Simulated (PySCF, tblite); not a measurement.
# C₅H₇GaOS: Lewis adducts, part 2 of 3

tblite 0.8.0 and PySCF 2.14.0. Atoms count from 0.

## 9. Geometry optimisation with GFN2-xTB

This step treats C5H7FGaOS−, `COc1ccs[c]1[GaH2-][F]`.

What the job is given:

```
{"job": {"kind": "relax", "xc": "GFN2-xTB", "basis": "xTB"}, "charge": -1, "multiplicity": 1}
C      0.015100     2.129100    -0.989500
O      0.489000     0.839600    -0.885400
C     -0.038100     0.009800     0.057500
C     -1.106800     0.392800     0.931300
C     -1.456600    -0.672800     1.781800
S     -0.531400    -2.062600     1.442100
C      0.386500    -1.289900     0.180100
Ga     1.788200    -2.219200    -0.772500
H     -1.059400     2.128600    -1.268300
H      0.115800     2.705400    -0.043500
H      0.571600     2.617400    -1.785500
H     -1.592200     1.348800     0.998300
H     -2.231900    -0.671000     2.561100
H      2.051500    -3.722700    -0.380200
H      2.571800    -1.487800    -1.906200
F      0.708300    -2.724800    -2.224900
```

Output:

```text
step      E/eV     max force
  0    -755.97197    2.583
  1    -756.18515    1.979
  2    -756.32573    1.303
  3    -756.44776    0.984
  4    -756.52570    1.211
  5    -756.60479    1.043
  6    -756.65621    0.550
  7    -756.67864    0.323
  8    -756.68851    0.233
  9    -756.69389    0.160
 10    -756.69755    0.161
 11    -756.70029    0.148
 12    -756.70233    0.104
 13    -756.70355    0.077
 14    -756.70415    0.058
 15    -756.70452    0.056
 16    -756.70495    0.065
 17    -756.70561    0.099
 18    -756.70655    0.108
 19    -756.70768    0.090
 20    -756.70896    0.105
 21    -756.71050    0.130
 22    -756.71237    0.135
 23    -756.71436    0.105
 24    -756.71621    0.121
 25    -756.71802    0.108
 26    -756.72011    0.145
 27    -756.72260    0.185
 28    -756.72504    0.152
 29    -756.72701    0.121
 30    -756.72869    0.116
 31    -756.73047    0.101
 32    -756.73233    0.107
 33    -756.73383    0.111
 34    -756.73500    0.107
 35    -756.73609    0.082
 36    -756.73718    0.099
 37    -756.73804    0.082
 38    -756.73851    0.051
 39    -756.73877    0.040
 40    -756.73904    0.043
 41    -756.73939    0.054
 42    -756.73978    0.054
 43    -756.74018    0.058
 44    -756.74065    0.058
 45    -756.74123    0.072
 46    -756.74184    0.063
 47    -756.74229    0.050
 48    -756.74257    0.048
 49    -756.74282    0.042
 50    -756.74314    0.052
 51    -756.74363    0.067
 52    -756.74422    0.076
 53    -756.74484    0.062
 54    -756.74542    0.058
 55    -756.74594    0.069
 56    -756.74648    0.075
 57    -756.74725    0.082
 58    -756.74842    0.103
 59    -756.74983    0.099
 60    -756.75105    0.098
 61    -756.75214    0.087
 62    -756.75332    0.083
 63    -756.75454    0.090
 64    -756.75563    0.071
 65    -756.75646    0.065
 66    -756.75714    0.078
 67    -756.75786    0.088
 68    -756.75863    0.088
 69    -756.75956    0.080
 70    -756.76057    0.086
 71    -756.76210    0.087
 72    -756.76283    0.067
 73    -756.76366    0.056
 74    -756.76421    0.057
 75    -756.76482    0.082
 76    -756.76548    0.074
 77    -756.76612    0.065
 78    -756.76663    0.053
 79    -756.76706    0.066
 80    -756.76745    0.073
 81    -756.76779    0.051
 82    -756.76809    0.037
 83    -756.76830    0.041
 84    -756.76856    0.040
 85    -756.76881    0.038
 86    -756.76902    0.029
 87    -756.76919    0.030
 88    -756.76937    0.043
 89    -756.76959    0.044
 90    -756.76988    0.036
 91    -756.77025    0.047
 92    -756.77072    0.059
 93    -756.77129    0.059
 94    -756.77186    0.055
 95    -756.77226    0.041
 96    -756.77250    0.030
 97    -756.77263    0.024
 98    -756.77272    0.022
 99    -756.77281    0.019
100    -756.77289    0.020
101    -756.77295    0.020
102    -756.77300    0.018
103    -756.77304    0.015
104    -756.77308    0.015
105    -756.77312    0.020
106    -756.77316    0.021
107    -756.77320    0.018
108    -756.77326    0.019
109    -756.77332    0.019
110    -756.77336    0.014
111    -756.77339    0.014
112    -756.77343    0.014
113    -756.77348    0.018
114    -756.77358    0.026
115    -756.77372    0.036
116    -756.77392    0.042
117    -756.77418    0.039
118    -756.77450    0.037
119    -756.77483    0.034
120    -756.77510    0.037
121    -756.77529    0.029
122    -756.77540    0.025
123    -756.77548    0.035
124    -756.77557    0.018
125    -756.77563    0.013
126    -756.77565    0.010
```

Relaxation path: (not every step is listed)

```csv
step,energy from step 0 (eV),largest force (eV/Å)
0,0.0000,2.5833
1,-0.2132,1.9786
2,-0.3538,1.3027
3,-0.4758,0.9842
4,-0.5537,1.2111
5,-0.6328,1.0426
6,-0.6842,0.5501
7,-0.7067,0.3227
8,-0.7165,0.2326
19,-0.7357,0.0896
30,-0.7567,0.1156
41,-0.7674,0.0536
52,-0.7722,0.0764
63,-0.7826,0.0904
74,-0.7922,0.0565
85,-0.7968,0.0377
96,-0.8005,0.0300
107,-0.8012,0.0177
118,-0.8025,0.0373
121,-0.8033,0.0290
122,-0.8034,0.0250
123,-0.8035,0.0348
124,-0.8036,0.0185
125,-0.8037,0.0127
126,-0.8037,0.0097
```

Distances of close pairs at the start and the end, largest changes first:

```csv
bond,before (Å),after (Å),change (Å)
Ga7–F15,1.879,1.780,-0.099
C6–Ga7,1.933,2.028,+0.095
C3–C4,1.408,1.361,-0.047
C4–H12,1.099,1.073,-0.026
C4–S5,1.704,1.725,+0.021
C2–C3,1.433,1.415,-0.017
C0–O1,1.378,1.395,+0.017
O1–C2,1.362,1.376,+0.014
```

The final coordinates are the input of the step that follows.

## 10. Vibrational analysis with GFN2-xTB

What the job is given:

```
{"job": {"kind": "ir", "xc": "GFN2-xTB", "basis": "xTB"}, "charge": -1, "multiplicity": 1}
C      0.067181     1.794346    -1.166234
O      0.530267     0.523558    -0.826340
C     -0.133737    -0.134800     0.183388
C     -1.099745     0.379192     1.080859
C     -1.506262    -0.577853     1.958655
S     -0.704609    -2.078967     1.677421
C      0.205205    -1.450605     0.343459
Ga     1.583362    -1.993318    -1.042241
H     -1.002183     1.783740    -1.417779
H      0.234176     2.516265    -0.352412
H      0.635767     2.106768    -2.041733
H     -1.476563     1.389879     1.086153
H     -2.224900    -0.494231     2.751340
H      1.987039    -3.493617    -0.877607
H      2.807750    -1.042402    -1.032812
F      0.778715    -1.907103    -2.628105
```

Output:

```text
mode    cm-1     km/mol
  1      47.8      2.27
  2      57.6      0.53
  3      70.5      1.28
  4      98.4      3.24
  5     149.7      7.51
  6     195.7      0.53
  7     208.6      6.44
  8     264.6     22.17
  9     283.2      2.97
 10     403.3      4.49
 11     416.2     22.83
 12     427.3    103.33
 13     467.6    127.17
 14     497.2     16.21
 15     569.9      6.10
 16     594.9     26.92
 17     636.4    398.61
 18     648.4     17.58
 19     697.1     15.15
 20     764.9    408.56
 21     792.4      3.91
 22     815.2      2.89
 23     911.7     19.63
 24     949.2     57.44
 25    1078.4     13.10
 26    1101.8     43.15
 27    1136.9      1.86
 28    1158.7     39.93
 29    1203.6     77.05
 30    1377.8    107.09
 31    1409.8     12.23
 32    1423.5      8.71
 33    1477.5      2.31
 34    1492.8     12.07
 35    1538.8     85.34
 36    1640.1    389.61
 37    1673.8    438.84
 38    2858.1     79.16
 39    2894.6     60.36
 40    3013.8     30.92
 41    3076.1     75.70
 42    3132.6     42.86
ZPE 261.122  H(298)-E 293.189  G(298)-E 163.853 kJ/mol  S 433.80 J/(mol K)
```

Which atoms move in the most intense modes:

```csv
cm⁻¹,km/mol,atoms
427,103.3,"F15 75 %, Ga7 22 %"
468,127.2,"H13 37 %, H14 30 %, S5 12 %"
636,398.6,"H13 61 %, H14 32 %"
765,408.6,"H14 56 %, H13 42 %"
1378,107.1,"C2 35 %, C4 15 %, C3 13 %"
1539,85.3,"C3 29 %, C2 29 %, C4 21 %, C6 16 %"
1640,389.6,H13 98 %
1674,438.8,H14 98 %
```

## 11. Optimising the geometry at PBE0-D3(BJ)/ma-def2-SVP

This step treats C5H7FGaOS−, `COc1ccs[c]1[GaH2-][F]`.

The job, as its differences from that of step 10:

```diff
@@ -1,2 +1,2 @@
-{"job": {"kind": "ir", "xc": "GFN2-xTB", "basis": "xTB"}, "charge": -1, "multiplicity": 1}
+{"job": {"xc": "PBE0", "basis": "ma-def2-SVP", "d3": "d3bj", "grid": 1, "kind": "geom"}, "charge": -1, "multiplicity": 1}
 C      0.067181     1.794346    -1.166234
```

Output:

```text
step   0  E = -2691.50204791  max force = 0.025567
step   1  E = -2691.51033196  max force = 0.012879
step   2  E = -2691.51644832  max force = 0.004465
step   3  E = -2691.51805313  max force = 0.001734
step   4  E = -2691.51831482  max force = 0.001685
step   5  E = -2691.51833977  max force = 0.001681
step   6  E = -2691.51837777  max force = 0.000756
step   7  E = -2691.51838479  max force = 0.000431
optimisation converged
```

Run time: 3.8 min. Hardware: 1 thread of Arm Neoverse V1, shared host; peak memory 1.1 GiB.

The steps of the relaxation:

```csv
step,energy from step 0 (eV),largest force component (eV/Å)
0,0.0000,1.3147
1,-0.2254,0.6623
2,-0.3919,0.2296
3,-0.4355,0.0892
4,-0.4426,0.0866
5,-0.4433,0.0864
6,-0.4444,0.0389
7,-0.4445,0.0222
```

Close pairs (by a distance rule), those that changed most:

```csv
bond,before (Å),after (Å),change (Å)
Ga7–F15,1.780,1.853,+0.073
Ga7–H14,1.550,1.601,+0.050
Ga7–H13,1.562,1.609,+0.047
C4–H12,1.073,1.090,+0.017
C2–C3,1.415,1.432,+0.016
C3–C4,1.361,1.375,+0.014
C2–C6,1.368,1.382,+0.014
C3–H11,1.079,1.091,+0.013
```

The final coordinates are the input of the step that follows.

```csv
at the end point,value
point group (found at 0.08 Å tolerance),C1
"rotational constants (GHz, main isotopes)","1.314, 0.734, 0.510"
```

## 12. Single point (C₅H₇FGaOS−): wB97X-D3(BJ)/ma-def2-SVP

Geometry: PBE0-D3(BJ)/ma-def2-SVP.

What the job is given:

```
{"job": {"kind": "sp", "xc": "wB97X", "basis": "ma-def2-SVP", "d3": "d3bj", "grid": 2}, "charge": -1, "multiplicity": 1}
C     -0.136266     2.148615    -0.951530
O      0.439933     0.889056    -0.868053
C     -0.062362     0.018504     0.055021
C     -1.010788     0.371948     1.067429
C     -1.330819    -0.703322     1.862770
S     -0.467967    -2.097377     1.352422
C      0.343496    -1.302670     0.057865
Ga     1.629607    -2.330154    -1.133737
H     -1.221420     2.095254    -1.168005
H      0.003224     2.742162    -0.026006
H      0.360925     2.675412    -1.778697
H     -1.440557     1.365214     1.207937
H     -2.023606    -0.727714     2.703946
H      1.725097    -3.825745    -0.547378
H      3.018987    -1.556715    -1.316750
F      0.832273    -2.448064    -2.802723
```

Output:

```text
coarse grid: 67416 points
cycle   1  E = -2692.2372566259  dE =  8.816e-01  |g| = 8.776e-01  |ddm| = 7.390e+00
cycle   2  E = -2692.2260702218  dE =  1.119e-02  |g| = 1.041e+00  |ddm| = 7.126e+00
cycle   3  E = -2692.3961119764  dE = -1.700e-01  |g| = 7.648e-02  |ddm| = 2.517e+00
cycle   4  E = -2692.3974521625  dE = -1.340e-03  |g| = 4.449e-02  |ddm| = 8.590e-01
cycle   5  E = -2692.3978572651  dE = -4.051e-04  |g| = 1.206e-02  |ddm| = 3.541e-01
cycle   6  E = -2692.3978957530  dE = -3.849e-05  |g| = 3.327e-03  |ddm| = 1.219e-01
cycle   7  E = -2692.3979007908  dE = -5.038e-06  |g| = 1.566e-03  |ddm| = 3.461e-02
final grid: 141496 points
cycle   8  E = -2692.3978629015  dE = -7.945e-07  |g| = 1.455e-03  |ddm| = 1.399e-02
cycle   9  E = -2692.3978629149  dE = -1.346e-08  |g| = 1.762e-03  |ddm| = 6.221e-03
cycle  10  E = -2692.3978636339  dE = -7.190e-07  |g| = 1.598e-04  |ddm| = 4.006e-03
cycle  11  E = -2692.3978636706  dE = -3.666e-08  |g| = 1.305e-04  |ddm| = 1.657e-03
cycle  12  E = -2692.3978636793  dE = -8.671e-09  |g| = 1.956e-05  |ddm| = 9.966e-04
converged SCF energy = -2692.3978636793
```

Run time: 23 s. Hardware: 1 thread of Arm Neoverse V1, shared host; peak memory 1.2 GiB.

## 13. Single point (C₅H₇FGaOS−): wB97X-D3(BJ)/ma-def2-SVP in dichloromethane

Geometry: PBE0-D3(BJ)/ma-def2-SVP.

The job, as its differences from that of step 12:

```diff
@@ -1,2 +1,2 @@
-{"job": {"kind": "sp", "xc": "wB97X", "basis": "ma-def2-SVP", "d3": "d3bj", "grid": 2}, "charge": -1, "multiplicity": 1}
+{"job": {"kind": "sp", "xc": "wB97X", "basis": "ma-def2-SVP", "d3": "d3bj", "grid": 2, "solvent": "dichloromethane"}, "charge": -1, "multiplicity": 1}
 C     -0.136266     2.148615    -0.951530
```

Output:

```text
final grid: 141496 points
cycle   1  E = -2692.4795193824  dE = -3.909e-03  |g| = 4.331e-02  |ddm| = 1.420e+00
cycle   2  E = -2692.4798778747  dE = -3.585e-04  |g| = 3.809e-02  |ddm| = 4.917e-01
cycle   3  E = -2692.4802702030  dE = -3.923e-04  |g| = 7.107e-03  |ddm| = 1.357e-01
cycle   4  E = -2692.4803074228  dE = -3.722e-05  |g| = 2.232e-03  |ddm| = 1.067e-01
cycle   5  E = -2692.4803110783  dE = -3.656e-06  |g| = 1.048e-03  |ddm| = 2.399e-02
cycle   6  E = -2692.4803117304  dE = -6.520e-07  |g| = 3.560e-04  |ddm| = 7.004e-03
cycle   7  E = -2692.4803118709  dE = -1.406e-07  |g| = 1.952e-04  |ddm| = 3.568e-03
cycle   8  E = -2692.4803118906  dE = -1.968e-08  |g| = 6.057e-05  |ddm| = 9.415e-04
cycle   9  E = -2692.4803118928  dE = -2.135e-09  |g| = 1.908e-05  |ddm| = 4.488e-04
converged SCF energy = -2692.4803118928
```

Run time: 22 s. Hardware: 1 thread of Arm Neoverse V1, shared host; peak memory 1.4 GiB.

## 14. Single point (C₅H₇GaOS): wB97X-D3(BJ)/ma-def2-SVP in dichloromethane

Geometry: PBE0-D3(BJ)/ma-def2-SVP.

What the job is given:

```
{"job": {"kind": "sp", "xc": "wB97X", "basis": "ma-def2-SVP", "d3": "d3bj", "grid": 2, "solvent": "dichloromethane"}, "charge": 0, "multiplicity": 1}
C     -0.001144     2.135203    -0.984214
O      0.499753     0.830975    -0.862337
C     -0.055507     0.017442     0.054269
C     -1.104296     0.378179     0.951879
C     -1.453408    -0.668960     1.770422
S     -0.520386    -2.060874     1.450881
C      0.386079    -1.295763     0.191140
Ga     1.776770    -2.228193    -0.777569
H     -1.068387     2.135485    -1.267117
H      0.125129     2.708070    -0.048808
H      0.578485     2.621385    -1.778659
H     -1.583745     1.355513     0.998377
H     -2.220720    -0.673323     2.544522
H      2.044040    -3.720819    -0.371324
H      2.579277    -1.504675    -1.906701
```

Output:

```text
final grid: 129888 points
cycle   1  E = -2592.5121910517  dE = -7.109e-04  |g| = 1.429e-02  |ddm| = 9.036e-01
cycle   2  E = -2592.5122541687  dE = -6.312e-05  |g| = 1.109e-02  |ddm| = 2.325e-01
cycle   3  E = -2592.5122813877  dE = -2.722e-05  |g| = 2.693e-03  |ddm| = 4.693e-02
cycle   4  E = -2592.5122854867  dE = -4.099e-06  |g| = 1.104e-03  |ddm| = 4.311e-02
cycle   5  E = -2592.5122860675  dE = -5.808e-07  |g| = 2.810e-04  |ddm| = 1.147e-02
cycle   6  E = -2592.5122861316  dE = -6.405e-08  |g| = 1.378e-04  |ddm| = 1.866e-03
cycle   7  E = -2592.5122861515  dE = -1.996e-08  |g| = 5.657e-05  |ddm| = 1.174e-03
cycle   8  E = -2592.5122861549  dE = -3.425e-09  |g| = 2.544e-05  |ddm| = 4.186e-04
converged SCF energy = -2592.5122861549
```

Run time: 15 s. Hardware: 1 thread of Arm Neoverse V1, shared host; peak memory 1.2 GiB.

## 15. Optimising the geometry with GFN2-xTB

This step treats C7H13GaO2S, `COc1ccs[c]1[GaH2-][O+](C)C`.

What the job is given:

```
{"job": {"kind": "relax", "xc": "GFN2-xTB", "basis": "xTB"}, "charge": 0, "multiplicity": 1}
C      0.015100     2.129100    -0.989500
O      0.489000     0.839600    -0.885400
C     -0.038100     0.009800     0.057500
C     -1.106800     0.392800     0.931300
C     -1.456600    -0.672800     1.781800
S     -0.531400    -2.062600     1.442100
C      0.386500    -1.289900     0.180100
Ga     1.788200    -2.219200    -0.772500
H     -1.059400     2.128600    -1.268300
H      0.115800     2.705400    -0.043500
H      0.571600     2.617400    -1.785500
H     -1.592200     1.348800     0.998300
H     -2.231900    -0.671000     2.561100
H      2.051500    -3.722700    -0.380200
H      2.571800    -1.487800    -1.906200
O      0.655000    -2.749800    -2.298800
C     -0.626700    -3.260300    -2.188900
C      1.082400    -2.654200    -3.646900
H     -0.868700    -3.310100    -1.112200
H     -1.369800    -2.620700    -2.683600
H     -0.716000    -4.273200    -2.614500
H      1.099000    -3.622400    -4.153000
H      2.116900    -2.218500    -3.617800
H      0.420800    -1.978600    -4.234800
```

Output:

```text
step      E/eV     max force
  0    -929.04443    2.299
  1    -929.22570    0.951
  2    -929.28250    0.795
  3    -929.32259    0.713
  4    -929.36673    0.588
  5    -929.41640    0.438
  6    -929.46273    0.370
  7    -929.49469    0.406
  8    -929.51817    0.371
  9    -929.53746    0.362
 10    -929.55026    0.241
 11    -929.55673    0.164
 12    -929.55999    0.159
 13    -929.56252    0.145
 14    -929.56519    0.104
 15    -929.56773    0.125
 16    -929.57000    0.110
 17    -929.57229    0.137
 18    -929.57494    0.164
 19    -929.57789    0.157
 20    -929.58097    0.149
 21    -929.58405    0.141
 22    -929.58710    0.145
 23    -929.58995    0.140
 24    -929.59222    0.105
 25    -929.59382    0.090
 26    -929.59518    0.084
 27    -929.59687    0.113
 28    -929.59925    0.134
 29    -929.60243    0.128
 30    -929.60642    0.137
 31    -929.61132    0.161
 32    -929.61734    0.186
 33    -929.62396    0.192
 34    -929.62970    0.172
 35    -929.63434    0.136
 36    -929.63777    0.110
 37    -929.64008    0.107
 38    -929.64163    0.073
 39    -929.64257    0.058
 40    -929.64333    0.060
 41    -929.64432    0.080
 42    -929.64575    0.128
 43    -929.64767    0.145
 44    -929.64981    0.130
 45    -929.65183    0.119
 46    -929.65349    0.082
 47    -929.65482    0.071
 48    -929.65600    0.075
 49    -929.65715    0.079
 50    -929.65831    0.070
 51    -929.65941    0.074
 52    -929.66033    0.062
 53    -929.66101    0.047
 54    -929.66153    0.044
 55    -929.66202    0.046
 56    -929.66260    0.070
 57    -929.66334    0.078
 58    -929.66426    0.070
 59    -929.66517    0.056
 60    -929.66575    0.048
 61    -929.66619    0.055
 62    -929.66661    0.045
 63    -929.66707    0.050
 64    -929.66759    0.057
 65    -929.66825    0.069
 66    -929.66918    0.089
 67    -929.67045    0.088
 68    -929.67193    0.085
 69    -929.67331    0.071
 70    -929.67449    0.085
 71    -929.67573    0.093
 72    -929.67723    0.082
 73    -929.67874    0.085
 74    -929.67980    0.069
 75    -929.68055    0.050
 76    -929.68101    0.039
 77    -929.68127    0.051
 78    -929.68160    0.048
 79    -929.68210    0.041
 80    -929.68266    0.051
 81    -929.68312    0.055
 82    -929.68383    0.056
 83    -929.68479    0.068
 84    -929.68612    0.077
 85    -929.68753    0.081
 86    -929.68881    0.075
 87    -929.68987    0.079
 88    -929.69088    0.074
 89    -929.69208    0.074
 90    -929.69321    0.080
 91    -929.69396    0.052
 92    -929.69442    0.048
 93    -929.69481    0.040
 94    -929.69522    0.040
 95    -929.69558    0.035
 96    -929.69594    0.042
 97    -929.69639    0.058
 98    -929.69703    0.066
 99    -929.69779    0.065
100    -929.69847    0.049
101    -929.69894    0.039
102    -929.69927    0.034
103    -929.69958    0.040
104    -929.69990    0.042
105    -929.70024    0.040
106    -929.70060    0.043
107    -929.70098    0.039
108    -929.70139    0.041
109    -929.70183    0.050
110    -929.70235    0.052
111    -929.70305    0.054
112    -929.70399    0.066
113    -929.70510    0.088
114    -929.70628    0.097
115    -929.70746    0.083
116    -929.70866    0.094
117    -929.70995    0.075
118    -929.71132    0.084
119    -929.71269    0.094
120    -929.71413    0.116
121    -929.71592    0.107
122    -929.71766    0.104
123    -929.72006    0.078
124    -929.72255    0.093
125    -929.72473    0.114
126    -929.72632    0.132
127    -929.72784    0.094
128    -929.72878    0.051
129    -929.72953    0.068
130    -929.73045    0.059
131    -929.73125    0.056
132    -929.73192    0.050
133    -929.73244    0.052
134    -929.73299    0.049
135    -929.73361    0.055
136    -929.73410    0.087
137    -929.73471    0.063
138    -929.73529    0.041
139    -929.73582    0.045
140    -929.73642    0.048
141    -929.73699    0.040
142    -929.73731    0.039
143    -929.73752    0.035
144    -929.73775    0.035
145    -929.73804    0.033
146    -929.73835    0.037
147    -929.73862    0.030
148    -929.73894    0.032
149    -929.73929    0.035
150    -929.73959    0.037
151    -929.73979    0.026
152    -929.73996    0.025
153    -929.74017    0.030
154    -929.74048    0.036
155    -929.74081    0.034
156    -929.74111    0.038
157    -929.74141    0.042
158    -929.74179    0.042
159    -929.74228    0.049
160    -929.74285    0.052
161    -929.74346    0.048
162    -929.74402    0.041
163    -929.74446    0.042
164    -929.74478    0.030
165    -929.74498    0.023
166    -929.74511    0.025
167    -929.74519    0.017
168    -929.74526    0.014
169    -929.74530    0.015
170    -929.74534    0.013
171    -929.74538    0.015
172    -929.74542    0.013
173    -929.74547    0.013
174    -929.74551    0.012
175    -929.74556    0.016
176    -929.74561    0.017
177    -929.74565    0.016
178    -929.74569    0.012
179    -929.74572    0.013
180    -929.74576    0.011
181    -929.74579    0.010
```

Step by step: (not every step is listed)

```csv
step,energy from step 0 (eV),largest force (eV/Å)
0,0.0000,2.2991
1,-0.1813,0.9512
2,-0.2381,0.7953
3,-0.2782,0.7129
4,-0.3223,0.5882
5,-0.3720,0.4383
6,-0.4183,0.3698
7,-0.4503,0.4057
8,-0.4737,0.3707
24,-0.5478,0.1054
40,-0.5989,0.0604
56,-0.6182,0.0705
72,-0.6328,0.0820
88,-0.6464,0.0738
104,-0.6555,0.0424
120,-0.6697,0.1162
136,-0.6897,0.0870
152,-0.6955,0.0252
168,-0.7008,0.0144
176,-0.7012,0.0168
177,-0.7012,0.0157
178,-0.7013,0.0123
179,-0.7013,0.0132
180,-0.7013,0.0114
181,-0.7014,0.0101
```

Close pairs (by a distance rule), those that changed most:

```csv
bond,before (Å),after (Å),change (Å)
Ga7–O15,1.974,2.093,+0.120
C6–Ga7,1.933,1.992,+0.059
C3–C4,1.408,1.362,-0.046
C17–H22,1.123,1.090,-0.033
O15–C16,1.384,1.413,+0.029
C0–O1,1.378,1.406,+0.028
C4–H12,1.099,1.072,-0.027
C2–C3,1.433,1.411,-0.021
```

The next job starts from the end point, and lists it.

[end of part 2 of 3]
